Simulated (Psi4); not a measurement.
# CSeS (carbo selenide) at B3LYP/cc-pVTZ

What is the vertical ionisation energy of CSeS (carbo selenide) at B3LYP/cc-pVTZ? 

The results are computed with Psi4 1.11.

3 further runs of the same task are left out: 3 set aside as unsound or not needed.

## Step 1: The structure to begin with

The species is CSeS (3 atoms), meant as a singlet with charge 0. As SMILES, `S=C=[Se]`. The coordinates come from a PBE0-D4/def2-TZVP relaxation.

Bond lengths: S1–C2 1.545 Å, C2–Se3 1.692 Å. Angles: S1–C2–Se3 180.0°.

## Step 2: Energy and forces at B3LYP/cc-pVTZ

csse.xyz reads:

```xyz
3
CSSe
S      1.140390    -0.992250     0.505660
C      0.035180    -0.030610     0.015600
Se    -1.175570     1.022860    -0.521270
```

csse.py reads:

```python
import psi4

psi4.set_memory(1600000000)
psi4.set_num_threads(1)
psi4.core.set_output_file('run.log', False)

with open('csse.xyz') as f:
    atoms = ''.join(f.readlines()[2:])
mol = psi4.geometry('0 1\n' + atoms + 'symmetry c1')

psi4.set_options({
    'basis': 'cc-pVTZ',
    'puream': True,
    'e_convergence': 1e-09,
    'd_convergence': 1e-08,
    'scf_type': 'pk',
    'dft_radial_points': 99,
    'dft_spherical_points': 590,
})

E, wfn = psi4.gradient('b3lyp', return_wfn=True)
psi4.oeprop(wfn, 'QUADRUPOLE', 'MULLIKEN_CHARGES', 'WIBERG_LOWDIN_INDICES', title='B3LYP')
print('gradient / Eh bohr^-1')
print(E.np.round(6))
print(f'energy = {wfn.energy():.10f} Eh')
```

On the command line:

```sh
$ python csse.py
```

run.log:

```text
[...]
  Running in c1 symmetry.
[...]
  Nuclear repulsion =  185.603346493235449
[...]
  Multiplicity = 1
[...]
  Nalpha       = 28
  Nbeta        = 28
[...]
    Number of basis functions: 107
[...]
   @RKS iter   1: -2837.27808940844216   -1.82114e+00   1.59208e-02 ADIIS/DIIS
[...]
   @RKS iter  12: -2837.97014821983430   -5.91172e-12   9.71900e-09 DIIS
[...]
  @RKS Final Energy: -2837.97014821983430
   => Energetics <=
    Nuclear Repulsion Energy =            185.6033464932354491
    One-Electron Energy =               -4313.7134249724913388
    Two-Electron Energy =                1385.2812573545916166
    DFT Exchange-Correlation Energy =     -95.1413270951702827
    Empirical Dispersion Energy =           0.0000000000000000
    VV10 Nonlocal Energy =                  0.0000000000000000
    Total Energy =                      -2837.9701482198347549
[...]
  -Total Gradient:
     Atom            X                  Y                   Z
    ------   -----------------  -----------------  -----------------
       1       -0.000000000892    -0.000000305397    -0.010126135557
       2        0.000000001533     0.000000524547     0.001733403789
       3       -0.000000000641    -0.000000219192     0.008393760328
[...]
 Multipole Moments:
 ------------------------------------------------------------------------------------
     Multipole            Electronic (a.u.)      Nuclear  (a.u.)        Total (a.u.)
 ------------------------------------------------------------------------------------
 L = 1.  Multiply by 2.5417464519 to convert [e a0] to [Debye]
 Dipole X            :         -0.0000001            0.0000001           -0.0000000
 Dipole Y            :         -0.0000505            0.0000481           -0.0000024
 Dipole Z            :        -11.3123095           11.3109508           -0.0013586
 Magnitude           :                                                    0.0013586
 L = 2.  Multiply by 1.3450342976 to convert [e a0^2] to [Debye ang]
 Quadrupole XX       :        -27.3837469            0.0000000          -27.3837469
 Quadrupole XY       :         -0.0000000            0.0000000           -0.0000000
[...]
  Mulliken Charges: (a.u.)
   Center  Symbol    Alpha    Beta     Spin     Total
       1     S     7.97842  7.97842  0.00000  0.04317
       2     C     3.07368  3.07368  0.00000 -0.14736
       3    SE    16.94790 16.94790  0.00000  0.10419
   Total alpha = 28.00000, Total beta = 28.00000, Total charge =  0.00000
  Wiberg Bond Indices using Orthogonal Lowdin Orbitals:
[...]
```

Standard output:

```text
gradient / Eh bohr^-1
[[-0.0000e+00 -0.0000e+00 -1.0126e-02]
 [ 0.0000e+00  1.0000e-06  1.7330e-03]
 [-0.0000e+00 -0.0000e+00  8.3940e-03]]
energy = -2837.9701482198 Eh
```

Run time: 2.1 min. Hardware: 1 thread of Intel Xeon 6975P-C (Granite Rapids), shared host; peak memory 1.4 GiB.

## Step 3: The doublet cation: the energy at UB3LYP/cc-pVTZ

input.in reads:

```
memory 1600 mb

molecule {
  1 2
  S      1.140390    -0.992250     0.505660
  C      0.035180    -0.030610     0.015600
  Se    -1.175570     1.022860    -0.521270
  units angstrom
  symmetry c1
}

set basis cc-pVTZ
set reference uks
set puream true
set e_convergence 1e-09
set d_convergence 1e-08
set scf_type pk
set dft_radial_points 99
set dft_spherical_points 590
set maxiter 100

e, wfn = energy("b3lyp", return_wfn=True)
oeprop(wfn, "LOWDIN_CHARGES", "DIPOLE", "WIBERG_LOWDIN_INDICES", title="B3LYP")
```

On the command line:

```sh
$ psi4 -n 1 input.in input.out
```

input.out:

```text
[...]
  Running in c1 symmetry.
[...]
  Nuclear repulsion =  185.603346493235449
[...]
  Multiplicity = 2
[...]
  Nalpha       = 28
  Nbeta        = 27
[...]
    Number of basis functions: 107
[...]
   @UKS iter   1: -2837.06639641551283   -1.60944e+00   1.49536e-02 DIIS/ADIIS
[...]
   @UKS iter  16: -2837.61541223933273   -5.45697e-12   2.95427e-09 DIIS
[...]
   @S^2 Observed:                7.782197010E-01
[...]
    Orbital Energies [Eh]
    ---------------------
    Alpha Occupied:
       1A   -454.201344     2A    -89.203529     3A    -58.385250
       4A    -52.439343     5A    -52.436828     6A    -52.434987
       7A    -10.537054     8A     -8.252284     9A     -8.122074
      10A     -6.218380    11A     -6.212768    12A     -6.208896
      13A     -6.067522    14A     -6.062408    15A     -6.054933
      16A     -2.421589    17A     -2.420180    18A     -2.414002
      19A     -2.410713    20A     -2.410137    21A     -1.101329
      22A     -1.016504    23A     -0.760700    24A     -0.670708
      25A     -0.634286    26A     -0.619959    27A     -0.540457
      28A     -0.512730
    Alpha Virtual:
[...]
  @UKS Final Energy: -2837.61541223933273
   => Energetics <=
    Nuclear Repulsion Energy =            185.6033464932354491
    One-Electron Energy =               -4298.7035932507606049
    Two-Electron Energy =                1370.3836422251381464
    DFT Exchange-Correlation Energy =     -94.8988077069453198
    Empirical Dispersion Energy =           0.0000000000000000
    VV10 Nonlocal Energy =                  0.0000000000000000
    Total Energy =                      -2837.6154122393327270
[...]
 Multipole Moments:
 ------------------------------------------------------------------------------------
     Multipole            Electronic (a.u.)      Nuclear  (a.u.)        Total (a.u.)
 ------------------------------------------------------------------------------------
 L = 1.  Multiply by 2.5417464519 to convert [e a0] to [Debye]
 Dipole X            :         -0.0000004            0.0000001           -0.0000003
 Dipole Y            :         -0.0000462            0.0000481            0.0000019
 Dipole Z            :        -10.4779536           11.3109508            0.8329973
 Magnitude           :                                                    0.8329973
[...]
```

Wall time 40 s (1 thread of Intel Xeon 6975P-C (Granite Rapids), shared host); peak memory 1.4 GiB.

## Step 4: What came out

At B3LYP/cc-pVTZ:

```
                                          quantity           value
                        singlet CSeS: total energy  -2837.97015 Eh
                       singlet CSeS: dipole moment          0.00 D
                         singlet CSeS: HOMO energy        -7.26 eV
                         singlet CSeS: LUMO energy        -2.25 eV
                       singlet CSeS: HOMO–LUMO gap         5.02 eV
            singlet CSeS: largest force on an atom      0.521 eV/Å
                      doublet cation: total energy  -2837.61541 Eh
doublet cation: HOMO energy (highest over α and β)       -13.68 eV
 doublet cation: LUMO energy (lowest over α and β)       -12.05 eV
                              doublet cation: ⟨S²⟩           0.778
vertical ionisation energy (to the doublet cation)        9.653 eV
```

**Reading.** The vertical ionisation energy comes to 9.65 eV (931 kJ/mol). The largest force (singlet CSeS) is 0.52 eV/Å: the shape isn't a stationary point for this species at this level. −ε(HOMO) before ionisation, 7.26 eV, is 2.39 eV below this ionisation energy. Mulliken charges (singlet CSeS) run from -0.15 on C2 to +0.10 on Se3.
